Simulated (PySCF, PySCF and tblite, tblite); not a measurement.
**2-hydroxy-1-fluorobenzene (C6H5FO): conformers and averaged spectra**

Aim: find the conformers of 2-hydroxy-1-fluorobenzene (C6H5FO) (`Oc1ccccc1F`), weigh them, and average their properties.

Computed with tblite 0.8.0 (tight binding) and PySCF 2.14.0 (DFT, with response routines of our own); each step states its level. Atoms count from 0 throughout.

## Step 1: The molecule as given

13 atoms, charge 0, multiplicity 1; geometry from: MMFF94s geometry.

Bonds of the start (Å): C1–C2 1.38, C1–C6 1.39, C2–C3 1.41, C2–H9 1.08, C3–C4 1.39, C3–H10 1.10, C4–C5 1.39, C4–H11 1.09, C5–C6 1.39, C5–H12 1.09, C6–F7 1.35, O0–C1 1.38, O0–H8 0.97.

## Step 2: GFN2-xTB relaxation, conformer 1

Job settings and geometry (Å):

```
{"job": {"xc": "GFN2-xTB", "basis": "xTB", "kind": "relax"}, "charge": 0, "multiplicity": 1}
O      2.428100    -0.588400     0.069200
C      1.078600    -0.297800     0.046000
C      0.189500    -1.356200    -0.040500
C     -1.190400    -1.071400    -0.068400
C     -1.647400     0.238900     0.031300
C     -0.737800     1.290800     0.121200
C      0.629000     1.013800     0.135200
F      1.521800     2.016400     0.238900
H      2.891200     0.264800     0.145300
H      0.534200    -2.377100    -0.104300
H     -1.905800    -1.898100    -0.139300
H     -2.717500     0.444000     0.012600
H     -1.078100     2.320900     0.199400
```

The run is started by

```sh
$ OMP_NUM_THREADS=1 python ens_run.py task.json out
```

This one command runs the whole study; its stages follow in the order run.

What it wrote:

```text
step      E/eV     max force
  0    -657.95649    1.551
  1    -658.00795    0.574
  2    -658.02073    0.284
  3    -658.02700    0.243
  4    -658.02904    0.099
  5    -658.02953    0.069
  6    -658.02978    0.041
  7    -658.03002    0.042
  8    -658.03019    0.036
  9    -658.03019    0.036
 10    -658.03024    0.023
 11    -658.03028    0.020
 12    -658.03030    0.018
 13    -658.03037    0.019
 14    -658.03040    0.015
 15    -658.03044    0.015
 16    -658.03046    0.012
 17    -658.03047    0.007
 18    -658.03048    0.005
 19    -658.03048    0.005
 20    -658.03048    0.004
```

The energy fell by 0.074 eV, and the atoms moved 0.02 Å (root mean square).

**GFN2-xTB relaxation, conformer 2**

Job settings and geometry (Å):

```
{"job": {"xc": "GFN2-xTB", "basis": "xTB", "kind": "relax"}, "charge": 0, "multiplicity": 1}
O      2.437800     0.548600     0.083700
C      1.089900     0.268200     0.027300
C      0.659000    -1.060500     0.031700
C     -0.722900    -1.313400    -0.029200
C     -1.642900    -0.271400    -0.053200
C     -1.195800     1.049700    -0.054300
C      0.176100     1.313400    -0.006600
F      0.600400     2.588900     0.009400
H      2.937200    -0.281200     0.109000
H      1.344600    -1.888000     0.063300
H     -1.079500    -2.351000    -0.029400
H     -2.711600    -0.482500    -0.097000
H     -1.896800     1.879600    -0.072300
```

What it wrote:

```text
step      E/eV     max force
  0    -657.85922    1.640
  1    -657.90065    0.647
  2    -657.91365    0.345
  3    -657.92155    0.182
  4    -657.92330    0.078
  5    -657.92374    0.067
  6    -657.92400    0.048
  7    -657.92434    0.061
  8    -657.92457    0.039
  9    -657.92457    0.039
 10    -657.92464    0.028
 11    -657.92469    0.028
 12    -657.92474    0.023
 13    -657.92482    0.025
 14    -657.92486    0.019
 15    -657.92490    0.016
 16    -657.92493    0.019
 17    -657.92496    0.014
 18    -657.92498    0.009
 19    -657.92498    0.005
 20    -657.92498    0.004
```

Gain 0.066 eV; displacement 0.02 Å root mean square.

## Step 3: DFT optimisation, start 1: PBE0-D3(BJ)/def2-SVP

Job settings and geometry (Å):

```
{"job": {"kind": "geom", "xc": "PBE0", "basis": "def2-SVP", "d3": "d3bj", "grid": 1, "maxiter": 40}, "charge": 0, "multiplicity": 1}
O      2.418033    -0.577112     0.068994
C      1.091480    -0.305441     0.055330
C      0.181889    -1.244396     0.529590
C     -1.173167    -0.970442     0.516519
C     -1.648167     0.237772     0.034135
C     -0.760118     1.187137    -0.442445
C      0.588040     0.901977    -0.424710
F      1.484114     1.818239    -0.889122
H      2.915329     0.249118     0.143020
H      0.562576    -2.181196     0.902725
H     -1.865167    -1.710477     0.887515
H     -2.706596     0.444014     0.026905
H     -1.094674     2.138155    -0.825023
```

What it wrote:

```text
step      E/eV     max force
  0    -11047.04205   1.1367
  1    -11047.10196   1.0419
  2    -11047.11651   0.5430
  3    -11047.12741   0.8643
  4    -11047.13359   0.2363
  5    -11047.13729   0.1953
  6    -11047.14066   0.2933
  7    -11047.14135   0.0833
  8    -11047.14152   0.0102
```

Wall time 70 s (1 thread of Arm Neoverse V1, shared host); peak memory 0.5 GiB.

The energy fell by 0.099 eV, and the atoms moved 0.11 Å (root mean square).

## Step 4: DFT optimisation, start 2: PBE0-D3(BJ)/def2-SVP

Job settings and geometry (Å):

```
{"job": {"kind": "geom", "xc": "PBE0", "basis": "def2-SVP", "d3": "d3bj", "grid": 1, "maxiter": 40}, "charge": 0, "multiplicity": 1}
O      2.424292     0.554451     0.082777
C      1.103603     0.252850     0.037015
C      0.577401    -0.916571     0.572382
C     -0.779156    -1.182308     0.501471
C     -1.636905    -0.283478    -0.105521
C     -1.133656     0.888580    -0.645260
C      0.219646     1.146577    -0.571585
F      0.698732     2.290018    -1.101372
H      2.947177    -0.255795     0.107399
H      1.245428    -1.622074     1.048126
H     -1.162526    -2.098155     0.924109
H     -2.693828    -0.489699    -0.161591
H     -1.775830     1.609953    -1.124952
```

What it wrote:

```text
step      E/eV     max force
  0    -11046.93832   1.0789
  1    -11046.98126   1.2132
  2    -11046.97076   0.9634
  3    -11047.00053   0.1978
  4    -11047.00508   0.3271
  5    -11047.00933   0.4436
  6    -11047.01199   0.0374
  7    -11047.01256   0.1062
  8    -11047.01275   0.0259
  9    -11047.01276   0.0051
```

It took 76 s on 1 thread of Arm Neoverse V1, shared host; peak memory 0.51 GiB.

The energy fell by 0.074 eV, and the atoms moved 0.10 Å (root mean square).

## Step 5: Shieldings, conformer 1: PBE0/pcSseg-1 in chloroform

Job settings and geometry (Å):

```
{"job": {"xc": "PBE0", "basis": "pcSseg-1", "solvent": "chloroform", "kind": "nmr", "pop": true}, "charge": 0, "multiplicity": 1}
O      2.422493    -0.535176     0.178221
C      1.099769    -0.295537     0.126033
C      0.182327    -1.249371     0.566403
C     -1.185123    -0.983935     0.508234
C     -1.655704     0.231365     0.012479
C     -0.748033     1.193556    -0.432897
C      0.605003     0.915943    -0.369560
F      1.515796     1.812398    -0.788059
H      2.881381     0.240999    -0.167752
H      0.565692    -2.195730     0.952532
H     -1.891316    -1.740460     0.857165
H     -2.727100     0.435353    -0.030127
H     -1.071613     2.157943    -0.829239
```

What it wrote:

```text
coarse grid: 11792 points
cycle   1  E = -406.0742448121  dE =  1.476e+00  |g| = 6.819e-01  |ddm| = 3.615e+00
cycle   2  E = -405.9939617764  dE =  8.028e-02  |g| = 9.545e-01  |ddm| = 1.251e+00
cycle   3  E = -406.1580333542  dE = -1.641e-01  |g| = 9.726e-02  |ddm| = 7.897e-01
cycle   4  E = -406.1601341625  dE = -2.101e-03  |g| = 3.025e-02  |ddm| = 1.032e-01
cycle   5  E = -406.1603471059  dE = -2.129e-04  |g| = 8.032e-03  |ddm| = 3.148e-02
cycle   6  E = -406.1603600347  dE = -1.293e-05  |g| = 3.195e-03  |ddm| = 8.471e-03
cycle   7  E = -406.1603625627  dE = -2.528e-06  |g| = 5.128e-04  |ddm| = 2.821e-03
final grid: 116920 points
cycle   8  E = -406.2230788529  dE = -2.572e-05  |g| = 9.516e-03  |ddm| = 3.419e-02
cycle   9  E = -406.2230597092  dE =  1.914e-05  |g| = 1.406e-02  |ddm| = 1.811e-02
cycle  10  E = -406.2230977378  dE = -3.803e-05  |g| = 1.045e-03  |ddm| = 1.090e-02
cycle  11  E = -406.2230979631  dE = -2.253e-07  |g| = 1.576e-04  |ddm| = 9.735e-04
cycle  12  E = -406.2230979671  dE = -4.027e-09  |g| = 8.380e-05  |ddm| = 2.005e-04
cycle  13  E = -406.2230979686  dE = -1.490e-09  |g| = 2.284e-05  |ddm| = 8.658e-05
cycle  14  E = -406.2230979687  dE = -1.119e-10  |g| = 4.737e-06  |ddm| = 2.163e-05
converged SCF energy = -406.2230979687

GIAO shielding tensors (ppm)
atom      isotropic    diamagn.    paramagn.     s11        s22        s33       span
  0 O      238.588     387.405    -148.817    188.713    224.700    302.351    113.638
  1 C       33.871     254.680    -220.809    -35.025     12.946    123.692    158.717
  2 C       63.596     253.371    -189.775    -21.463     47.233    165.019    186.482
  3 C       53.510     253.392    -199.881    -53.923     38.857    175.597    229.521
  4 C       60.009     254.247    -194.238    -40.620     46.389    174.257    214.876
  5 C       63.964     256.957    -192.993    -21.416     46.558    166.750    188.167
  6 C       27.640     253.210    -225.570    -36.550     31.801     87.668    124.218
  7 F      335.769     476.382    -140.614    275.033    311.172    421.100    146.066
  8 H       26.003      31.358      -5.355     15.409     27.152     35.446     20.037
  9 H       24.001      29.490      -5.489     20.344     24.422     27.238      6.894
 10 H       23.908      29.680      -5.772     20.525     24.995     26.205      5.681
 11 H       24.189      29.887      -5.698     20.694     25.662     26.210      5.516
 12 H       23.884      29.665      -5.782     20.407     24.418     26.827      6.420
```

It took 24 s on 1 thread of Arm Neoverse V1, shared host; peak memory 0.95 GiB.

In short: HOMO -6.70 eV, LUMO -0.35 eV; dipole 0.87 D.

Orbitals, density, ELF and potential are computed afterwards from the orbital file.

Frontier orbitals at PBE0/pcSseg-1, with the share of their density that lies nearest to each atom:

```csv
orbital,energy (eV),lies on
HOMO,-6.70,"C1, C4 about 20 % each; O0 17 %; C6 15 %"
LUMO,-0.35,"C2, C5 about 22 % each; C6 13 %; C3 10 %"
```

ELF in a plane through or near 13 of the atoms.

Ten even steps from '0' (0.00) to '9' (1.00):
```
0000000000000000000000000000
0000000000000000000000000000
0000000000000000000000000000
0000000000000069971000000000
0000000025520199995000000000
0000000268840199993000000000
0000002583552457850035200000
0000001587843848263799920000
0000010001416565854999960000
0000589941698302521899820000
0000389976233302697433100000
0000027547438757235410000000
0000037885156538659997100000
0000026772047755479999200000
0000001110199993029997000000
0000000000299993003741000000
0000000000068970000000000000
0000000000000000000000000000
0000000000000000000000000000
0000000000000000000000000000
```
The map spans 11.0 Å across and 10.1 Å up, centred on the molecule. Atoms in the plane (x, y in Å): O0 (-2.3, -0.8), C1 (-1.1, -0.4), C2 (0.0, -1.4), C3 (1.3, -0.9), C4 (1.6, 0.4), C5 (0.6, 1.4), C6 (-0.7, 0.9), F7 (-1.7, 1.8), H8 (-2.9, 0.0), H9 (-0.3, -2.4), H10 (2.1, -1.7), H11 (2.7, 0.7), H12 (0.8, 2.4).

log10 of the density (e/Å³) in the same plane.

Values, 10 rows by 14 columns:
```
-4.0 -4.0 -4.0 -4.0 -4.0 -4.0 -4.0 -4.0 -4.0 -4.0 -4.0 -4.0 -4.0 -4.0
-4.0 -4.0 -4.0 -4.0 -4.0 -3.9 -3.6 -2.9 -2.8 -3.3 -4.0 -4.0 -4.0 -4.0
-4.0 -4.0 -4.0 -2.2 -1.1 -0.8 -1.6 -0.8 -0.4 -1.6 -3.0 -3.8 -4.0 -4.0
-4.0 -4.0 -3.5 -1.3  0.4  0.9 -0.4  0.1  0.2 -1.0 -1.5 -2.1 -3.5 -4.0
-4.0 -4.0 -2.4 -1.3 -0.8 -0.1  1.2  0.1  0.3  0.3  0.2 -1.1 -2.9 -4.0
-4.0 -3.4 -1.6  0.2  0.3  0.4  0.2 -0.7  0.0  0.1 -0.9 -1.8 -3.3 -4.0
-4.0 -3.7 -1.9 -0.3  0.3 -0.5  0.1  1.1  0.2  0.3 -0.8 -2.1 -3.9 -4.0
-4.0 -4.0 -3.3 -2.0 -1.7 -1.5 -0.1 -0.2 -1.2 -0.9 -1.4 -2.6 -4.0 -4.0
-4.0 -4.0 -4.0 -4.0 -3.7 -2.5 -1.6 -1.7 -2.5 -2.9 -3.2 -3.9 -4.0 -4.0
-4.0 -4.0 -4.0 -4.0 -4.0 -4.0 -3.6 -3.6 -4.0 -4.0 -4.0 -4.0 -4.0 -4.0
```
The map spans 11.0 Å across and 10.1 Å up, centred on the molecule. Atoms in the plane (x, y in Å): O0 (-2.3, -0.8), C1 (-1.1, -0.4), C2 (0.0, -1.4), C3 (1.3, -0.9), C4 (1.6, 0.4), C5 (0.6, 1.4), C6 (-0.7, 0.9), F7 (-1.7, 1.8), H8 (-2.9, 0.0), H9 (-0.3, -2.4), H10 (2.1, -1.7), H11 (2.7, 0.7), H12 (0.8, 2.4).

On the surface of density 0.002 e/bohr³ the electrostatic potential runs from -1.12 V near O0 to 2.24 V near H8.

## Step 6: Single-point energy, conformer 1: PBE0/def2-TZVP in chloroform

The job, as its differences from that of step 5:

```diff
@@ -1,2 +1,2 @@
-{"job": {"xc": "PBE0", "basis": "pcSseg-1", "solvent": "chloroform", "kind": "nmr", "pop": true}, "charge": 0, "multiplicity": 1}
+{"job": {"xc": "PBE0", "basis": "def2-TZVP", "solvent": "chloroform", "kind": "sp"}, "charge": 0, "multiplicity": 1}
 O      2.422493    -0.535176     0.178221
```

What it wrote:

```text
coarse grid: 11792 points
cycle   1  E = -406.3453007123  dE =  1.470e+00  |g| = 7.077e-01  |ddm| = 5.505e+00
cycle   2  E = -406.2574562742  dE =  8.784e-02  |g| = 9.996e-01  |ddm| = 2.844e+00
cycle   3  E = -406.4334439399  dE = -1.760e-01  |g| = 1.062e-01  |ddm| = 2.008e+00
cycle   4  E = -406.4358247931  dE = -2.381e-03  |g| = 3.748e-02  |ddm| = 1.176e-01
cycle   5  E = -406.4361594725  dE = -3.347e-04  |g| = 7.448e-03  |ddm| = 3.751e-02
cycle   6  E = -406.4361692041  dE = -9.732e-06  |g| = 3.527e-03  |ddm| = 6.778e-03
cycle   7  E = -406.4361723076  dE = -3.103e-06  |g| = 4.939e-04  |ddm| = 2.764e-03
final grid: 116920 points
cycle   8  E = -406.4243501462  dE = -6.420e-05  |g| = 8.771e-03  |ddm| = 9.829e-02
cycle   9  E = -406.4243347244  dE =  1.542e-05  |g| = 1.256e-02  |ddm| = 2.047e-02
cycle  10  E = -406.4243658476  dE = -3.112e-05  |g| = 1.264e-03  |ddm| = 1.707e-02
cycle  11  E = -406.4243661249  dE = -2.774e-07  |g| = 2.660e-04  |ddm| = 2.595e-03
cycle  12  E = -406.4243661401  dE = -1.517e-08  |g| = 8.417e-05  |ddm| = 4.172e-04
cycle  13  E = -406.4243661415  dE = -1.382e-09  |g| = 3.802e-05  |ddm| = 1.053e-04
cycle  14  E = -406.4243661418  dE = -3.340e-10  |g| = 4.682e-06  |ddm| = 3.592e-05
converged SCF energy = -406.4243661418
```

It took 20 s on 1 thread of Arm Neoverse V1, shared host; peak memory 0.99 GiB.

Key values: HOMO -6.64 eV, LUMO -0.33 eV; dipole 0.81 D.

## Step 7: Shieldings, conformer 2: PBE0/pcSseg-1 in chloroform

Job settings and geometry (Å):

```
{"job": {"xc": "PBE0", "basis": "pcSseg-1", "solvent": "chloroform", "kind": "nmr", "pop": false}, "charge": 0, "multiplicity": 1}
O      2.425923     0.540793    -0.038827
C      1.116144     0.229624    -0.029156
C      0.593652    -0.942572     0.519761
C     -0.778578    -1.194892     0.493550
C     -1.648866    -0.274767    -0.082819
C     -1.139097     0.901584    -0.636485
C      0.223754     1.144563    -0.608346
F      0.715926     2.261799    -1.136633
H      2.920643    -0.169040     0.383438
H      1.278702    -1.665642     0.973503
H     -1.162431    -2.119723     0.929279
H     -2.723361    -0.465646    -0.105742
H     -1.788032     1.648266    -1.098524
```

What it wrote:

```text
coarse grid: 11792 points
cycle   1  E = -406.0733064659  dE =  1.481e+00  |g| = 6.784e-01  |ddm| = 3.602e+00
cycle   2  E = -406.0036856878  dE =  6.962e-02  |g| = 9.290e-01  |ddm| = 1.285e+00
cycle   3  E = -406.1563081121  dE = -1.526e-01  |g| = 9.557e-02  |ddm| = 7.537e-01
cycle   4  E = -406.1583040067  dE = -1.996e-03  |g| = 2.952e-02  |ddm| = 9.888e-02
cycle   5  E = -406.1585092554  dE = -2.052e-04  |g| = 7.731e-03  |ddm| = 3.092e-02
cycle   6  E = -406.1585205916  dE = -1.134e-05  |g| = 3.369e-03  |ddm| = 8.520e-03
cycle   7  E = -406.1585233098  dE = -2.718e-06  |g| = 5.785e-04  |ddm| = 3.130e-03
final grid: 116920 points
cycle   8  E = -406.2208620600  dE = -2.492e-05  |g| = 9.152e-03  |ddm| = 3.580e-02
cycle   9  E = -406.2208439214  dE =  1.814e-05  |g| = 1.354e-02  |ddm| = 1.790e-02
cycle  10  E = -406.2208797615  dE = -3.584e-05  |g| = 1.096e-03  |ddm| = 1.095e-02
cycle  11  E = -406.2208800113  dE = -2.498e-07  |g| = 1.566e-04  |ddm| = 1.069e-03
cycle  12  E = -406.2208800147  dE = -3.434e-09  |g| = 9.830e-05  |ddm| = 2.084e-04
cycle  13  E = -406.2208800170  dE = -2.246e-09  |g| = 2.222e-05  |ddm| = 9.461e-05
cycle  14  E = -406.2208800171  dE = -1.094e-10  |g| = 4.021e-06  |ddm| = 1.992e-05
converged SCF energy = -406.2208800171

GIAO shielding tensors (ppm)
atom      isotropic    diamagn.    paramagn.     s11        s22        s33       span
  0 O      230.916     386.627    -155.711    186.012    242.651    264.086     78.074
  1 C       33.831     255.054    -221.224    -34.175     12.765    122.902    157.077
  2 C       64.124     257.359    -193.235    -20.536     56.815    156.094    176.630
  3 C       54.528     253.897    -199.369    -52.551     41.245    174.890    227.441
  4 C       59.354     254.224    -194.869    -42.721     46.583    174.200    216.921
  5 C       62.018     256.829    -194.811    -24.821     46.129    164.745    189.567
  6 C       27.157     249.004    -221.846    -38.606     31.003     89.075    127.680
  7 F      322.746     473.359    -150.612    257.464    289.233    421.542    164.078
  8 H       26.743      30.461      -3.718     18.348     24.788     37.094     18.747
  9 H       24.253      31.186      -6.933     20.564     24.733     27.463      6.898
 10 H       24.018      30.093      -6.075     20.666     25.089     26.298      5.632
 11 H       24.178      29.879      -5.701     20.771     25.571     26.193      5.423
 12 H       23.931      29.277      -5.346     20.554     24.330     26.909      6.356
```

It took 17 s on 1 thread of Arm Neoverse V1, shared host; peak memory 0.97 GiB.

Key values: HOMO -6.65 eV, LUMO -0.32 eV; dipole 3.15 D.

## Step 8: Single-point energy, conformer 2: PBE0/def2-TZVP in chloroform

The job, as its differences from that of step 7:

```diff
@@ -1,2 +1,2 @@
-{"job": {"xc": "PBE0", "basis": "pcSseg-1", "solvent": "chloroform", "kind": "nmr", "pop": false}, "charge": 0, "multiplicity": 1}
+{"job": {"xc": "PBE0", "basis": "def2-TZVP", "solvent": "chloroform", "kind": "sp"}, "charge": 0, "multiplicity": 1}
 O      2.425923     0.540793    -0.038827
```

What it wrote:

```text
coarse grid: 11792 points
cycle   1  E = -406.3449707115  dE =  1.475e+00  |g| = 7.054e-01  |ddm| = 5.218e+00
cycle   2  E = -406.2683534506  dE =  7.662e-02  |g| = 9.743e-01  |ddm| = 2.119e+00
cycle   3  E = -406.4326901700  dE = -1.643e-01  |g| = 1.038e-01  |ddm| = 1.247e+00
cycle   4  E = -406.4349068789  dE = -2.217e-03  |g| = 3.644e-02  |ddm| = 1.533e-01
cycle   5  E = -406.4352279576  dE = -3.211e-04  |g| = 6.666e-03  |ddm| = 4.190e-02
cycle   6  E = -406.4352351457  dE = -7.188e-06  |g| = 3.385e-03  |ddm| = 6.798e-03
cycle   7  E = -406.4352378285  dE = -2.683e-06  |g| = 4.995e-04  |ddm| = 2.851e-03
final grid: 116920 points
cycle   8  E = -406.4226064523  dE = -6.037e-05  |g| = 8.372e-03  |ddm| = 1.015e-01
cycle   9  E = -406.4225920670  dE =  1.439e-05  |g| = 1.194e-02  |ddm| = 1.558e-02
cycle  10  E = -406.4226209826  dE = -2.892e-05  |g| = 1.334e-03  |ddm| = 1.041e-02
cycle  11  E = -406.4226213059  dE = -3.233e-07  |g| = 2.708e-04  |ddm| = 2.762e-03
cycle  12  E = -406.4226213211  dE = -1.517e-08  |g| = 1.032e-04  |ddm| = 4.763e-04
cycle  13  E = -406.4226213235  dE = -2.366e-09  |g| = 3.839e-05  |ddm| = 9.817e-05
cycle  14  E = -406.4226213238  dE = -3.353e-10  |g| = 4.114e-06  |ddm| = 2.936e-05
converged SCF energy = -406.4226213238
```

Wall time 21 s (1 thread of Arm Neoverse V1, shared host); peak memory 1 GiB.

This run: HOMO -6.60 eV, LUMO -0.31 eV; dipole 3.10 D.

## Step 9: Couplings, conformer 1: B3LYP/pcJ-1+pcSseg-1

Job settings and geometry (Å):

```
{"job": {"xc": "B3LYP", "basis": {"default": "pcSseg-1", "H": "pcJ-1", "F": "pcJ-1"}, "nuclei": ["H", "F", "P", "Si", "B"], "kind": "j"}, "charge": 0, "multiplicity": 1}
O      2.422493    -0.535176     0.178221
C      1.099769    -0.295537     0.126033
C      0.182327    -1.249371     0.566403
C     -1.185123    -0.983935     0.508234
C     -1.655704     0.231365     0.012479
C     -0.748033     1.193556    -0.432897
C      0.605003     0.915943    -0.369560
F      1.515796     1.812398    -0.788059
H      2.881381     0.240999    -0.167752
H      0.565692    -2.195730     0.952532
H     -1.891316    -1.740460     0.857165
H     -2.727100     0.435353    -0.030127
H     -1.071613     2.157943    -0.829239
```

What it wrote:

```text
coarse grid: 11792 points
cycle   1  E = -406.5049269646  dE =  1.413e+00  |g| = 7.668e-01  |ddm| = 3.534e+00
cycle   2  E = -406.3627791016  dE =  1.421e-01  |g| = 1.165e+00  |ddm| = 1.668e+00
cycle   3  E = -406.6074276408  dE = -2.446e-01  |g| = 1.422e-01  |ddm| = 1.128e+00
cycle   4  E = -406.6120418428  dE = -4.614e-03  |g| = 4.537e-02  |ddm| = 1.638e-01
cycle   5  E = -406.6124800159  dE = -4.382e-04  |g| = 1.722e-02  |ddm| = 5.203e-02
cycle   6  E = -406.6125499554  dE = -6.994e-05  |g| = 5.063e-03  |ddm| = 1.884e-02
cycle   7  E = -406.6125564361  dE = -6.481e-06  |g| = 1.262e-03  |ddm| = 4.904e-03
final grid: 116920 points
cycle   8  E = -406.6872572209  dE = -6.399e-05  |g| = 6.383e-03  |ddm| = 2.490e-02
cycle   9  E = -406.6872463633  dE =  1.086e-05  |g| = 9.768e-03  |ddm| = 1.232e-02
cycle  10  E = -406.6872659453  dE = -1.958e-05  |g| = 1.083e-03  |ddm| = 8.294e-03
cycle  11  E = -406.6872661660  dE = -2.207e-07  |g| = 2.744e-04  |ddm| = 1.165e-03
cycle  12  E = -406.6872661773  dE = -1.132e-08  |g| = 1.670e-04  |ddm| = 3.652e-04
cycle  13  E = -406.6872661843  dE = -6.957e-09  |g| = 2.415e-05  |ddm| = 1.585e-04
cycle  14  E = -406.6872661844  dE = -1.286e-10  |g| = 9.482e-06  |ddm| = 2.636e-05
converged SCF energy = -406.6872661844

Indirect spin-spin couplings (Hz)
  i      j    bonds     total        FC       PSO       DSO        SD
  7 F    8 H    4     -7.044    -6.109    -2.761     2.563    -0.737
  7 F    9 H    4      8.804     9.055     1.470    -1.507    -0.214
  7 F   10 H    5     -1.630    -0.884     0.830    -1.413    -0.163
  7 F   11 H    4      4.463     5.024     0.905    -1.351    -0.115
  7 F   12 H    3     11.023    14.234    -2.419    -0.015    -0.777
  8 H    9 H    4     -0.527    -0.114     2.233    -2.646         -
  8 H   10 H    5      0.232     0.532     1.423    -1.723         -
  8 H   12 H    5     -0.244    -0.069     1.021    -1.196         -
  9 H   10 H    3      9.057     9.271     0.147    -0.360         -
  9 H   11 H    4      1.113     1.423     1.478    -1.789         -
 10 H   11 H    3      8.353     8.589     0.188    -0.424         -
 10 H   12 H    4      0.990     1.304     1.488    -1.802         -
 11 H   12 H    3      9.114     9.331     0.186    -0.403         -
```

Run time: 26 s. Hardware: 1 thread of Arm Neoverse V1, shared host; peak memory 0.85 GiB.

In short: HOMO -6.47 eV, LUMO -0.54 eV; dipole 0.74 D.

[end of part 1 of 2]
